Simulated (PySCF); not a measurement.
# SiNH4SeF (SMILES N[SiH](F)[SeH]): levels of theory compared

Aim: a comparison of 6 runs (HF/STO-3G, B2PLYP/6-31G*, BHLYP/6-31G*, CAM-B3LYP/6-31G*, r2SCAN/6-31G*, revPBE/6-31G*) of SiNH4SeF. 

The calculation is run with PySCF 2.14.0.

3 further runs of the same task are left out: 3 set aside as unsound or not needed.

## 1. The structure to begin with

SiNH4SeF has 8 atoms, charge 0, and is taken as a singlet. As SMILES, `N[SiH](F)[SeH]`. The shape is that of a PBE0-D4/def2-TZVP optimisation. This is one conformer, not always the lowest.

Bond lengths: N1–Si2 1.695 Å, Si2–F3 1.597 Å, Si2–Se4 2.261 Å, N1–H5 1.005 Å, N1–H6 1.007 Å, Si2–H7 1.481 Å, Se4–H8 1.469 Å. Angles: N1–Si2–F3 105.7°, N1–Si2–Se4 109.2°, F3–Si2–Se4 113.9°, N1–Si2–H7 118.3°, F3–Si2–H7 105.0°, Se4–Si2–H7 104.9°, Si2–N1–H5 121.5°, Si2–N1–H6 121.9°, Si2–Se4–H8 92.3°, H5–N1–H6 113.0°.

## 2. The energy at HF/STO-3G (run 1)

Input file input.py:

```python
# N[SiH](F)[SeH]
from pyscf import gto, scf

mol = gto.Mole()
mol.atom = '''
N     -0.646097     2.111958    -0.483203
Si     1.215661    -0.365284     0.324466
F      1.670518    -0.112250     3.296249
Se    -0.706569    -4.004330    -0.826188
H     -1.646707     2.117060    -2.097596
H     -0.357158     3.856553     0.219019
H      3.777374    -0.517785    -0.791984
H     -3.132788    -3.193826     0.253790
'''
mol.basis = 'sto-3g'
mol.max_memory = 1860
mol.unit = 'bohr'
mol.charge = 0
mol.verbose = 3
mol.spin = 0
mol.build()

myscf = scf.RHF(mol)
myscf.conv_tol = 1e-10
myscf.kernel()
if not myscf.converged:
    myscf = myscf.newton().run(myscf.mo_coeff, myscf.mo_occ)

energy = myscf.e_tot
print(f'total energy: {energy:.8f} hartree')
```

On the command line:

```sh
$ OMP_NUM_THREADS=1 python input.py
```

The program printed:

```text
converged SCF energy = -2813.32448521452
total energy: -2813.32448521 hartree
```

Wall time 1.3 s (1 thread of AMD EPYC 7R43 (Zen 3), shared host); peak memory 0.1 GiB.

## 3. The energy at B2PLYP/6-31G(d) (spherical functions) (run 2)

Input file calc.py:

```python
# N[SiH](F)[SeH]
from pyscf import gto, dft, mp

molecule = gto.M(
    atom='''
N     -0.646097     2.111958    -0.483203
Si     1.215661    -0.365284     0.324466
F      1.670518    -0.112250     3.296249
Se    -0.706569    -4.004330    -0.826188
H     -1.646707     2.117060    -2.097596
H     -0.357158     3.856553     0.219019
H      3.777374    -0.517785    -0.791984
H     -3.132788    -3.193826     0.253790
''',
    max_memory=1860,
    basis='6-31g*',
    unit='bohr',
    verbose=3,
    charge=0,
    spin=0,
)

mf = dft.RKS(molecule)
mf.xc = '0.53*HF + 0.47*B88, 0.73*LYP'
mf.conv_tol = 1e-10
mf.grids.level = 5
mf.kernel()
if not mf.converged:
    mf = mf.newton().run(mf.mo_coeff, mf.mo_occ)

pt = mp.MP2(mf, frozen=16).run()
e_tot = mf.e_tot + 0.27 * pt.e_corr
print('PT2 part  %.8f' % (0.27 * pt.e_corr))
print('E(%s) = %.9f' % ('B2PLYP', e_tot))
```

On the command line:

```sh
$ OMP_NUM_THREADS=1 python calc.py
```

The program printed:

```text
converged SCF energy = -2846.96424910367
E(RMP2) = -2847.76640721797  E_corr = -0.802158114300626
E(SCS-RMP2) = -2847.73090676664  E_corr = -0.766657662977539
PT2 part  -0.21658269
E(B2PLYP) = -2847.180831795
```

Wall time 25 s (1 thread of AMD EPYC 7R43 (Zen 3), shared host); peak memory 0.45 GiB.

Runs 3 to 5 aren't shown in full; the table further down has their settings and results.

## 4. The energy at revPBE/6-31G(d) (spherical functions) (run 6)

Input file run.py:

```python
from pyscf import gto, dft

mol = gto.Mole()
mol.atom = '''
N       -0.341900       1.117600      -0.255700
Si       0.643300      -0.193300       0.171700
F        0.884000      -0.059400       1.744300
Se      -0.373900      -2.119000      -0.437200
H       -0.871400       1.120300      -1.110000
H       -0.189000       2.040800       0.115900
H        1.998900      -0.274000      -0.419100
H       -1.657800      -1.690100       0.134300
'''
mol.basis = '6-31g*'
mol.max_memory = 1860
mol.verbose = 4
mol.spin = 0
mol.build()

mf = dft.RKS(mol)
mf.xc = 'revpbe'
mf.conv_tol = 1e-10
mf.grids.level = 5
mf.kernel()
if not mf.converged:
    mf = mf.newton().run(mf.mo_coeff, mf.mo_occ)

energy = mf.e_tot
print('E = %.10f Eh' % energy)
```

On the command line:

```sh
$ OMP_NUM_THREADS=1 python run.py
```

The program printed:

```text
PySCF version 2.14.0

[... 80 lines left out ...]
converged SCF energy = -2847.51811220797
E = -2847.5181122080 Eh
```

Run time: 22 s. Hardware: 1 thread of AMD EPYC 7R43 (Zen 3), shared host; peak memory 0.45 GiB.

## 5. All runs side by side

| run | level | frozen core orbitals | integration grid | energy (Eh) | dipole moment (D) | HOMO energy (eV) | LUMO energy (eV) | wall time |
| --- | --- | --- | --- | --- | --- | --- | --- | --- |
| 1 | HF/STO-3G | – | – | -2813.324485 | 2.35 | -7.35 | 9.40 | 1.3 s |
| 2 | B2PLYP/6-31G* (spherical functions) | 16 | 5 | -2847.180832 | 2.73 | -8.12 | 1.81 | 25 s |
| 3 | BHLYP/6-31G* (spherical functions) | – | 5 | -2847.755427 | 2.73 | -8.19 | 1.50 | 23 s |
| 4 | CAM-B3LYP/6-31G* (spherical functions) | – | 5 | -2847.915300 | 2.72 | -8.43 | 1.68 | 69 s |
| 5 | r2SCAN/6-31G* (spherical functions) | – | 5 | -2847.719812 | 2.75 | -6.30 | -0.16 | 35 s |
| 6 | revPBE/6-31G* (spherical functions) | – | 5 | -2847.518112 | 2.65 | -5.94 | -0.34 | 22 s |

## 6. Summary of results

| quantity | value |
| --- | --- |
| run 6: total energy | -2847.51811 Eh |
| run 6: dipole moment | 2.65 D |
| run 6: HOMO energy | -5.94 eV |
| run 6: LUMO energy | -0.34 eV |
| run 6: HOMO–LUMO gap | 5.59 eV |

What this shows: The dipole moment (its size) runs from 2.35 D (HF/STO-3G) to 2.75 D (r2SCAN/6-31G*). The two ends differ in method and basis. The HOMO–LUMO gap runs from 5.59 eV (revPBE/6-31G*) to 16.75 eV (HF/STO-3G). Totals of different functionals can't be ranked against each other. In run 1 the basis is minimal, so the values are rough. All runs together took 2.9 min, the longest 69 s.
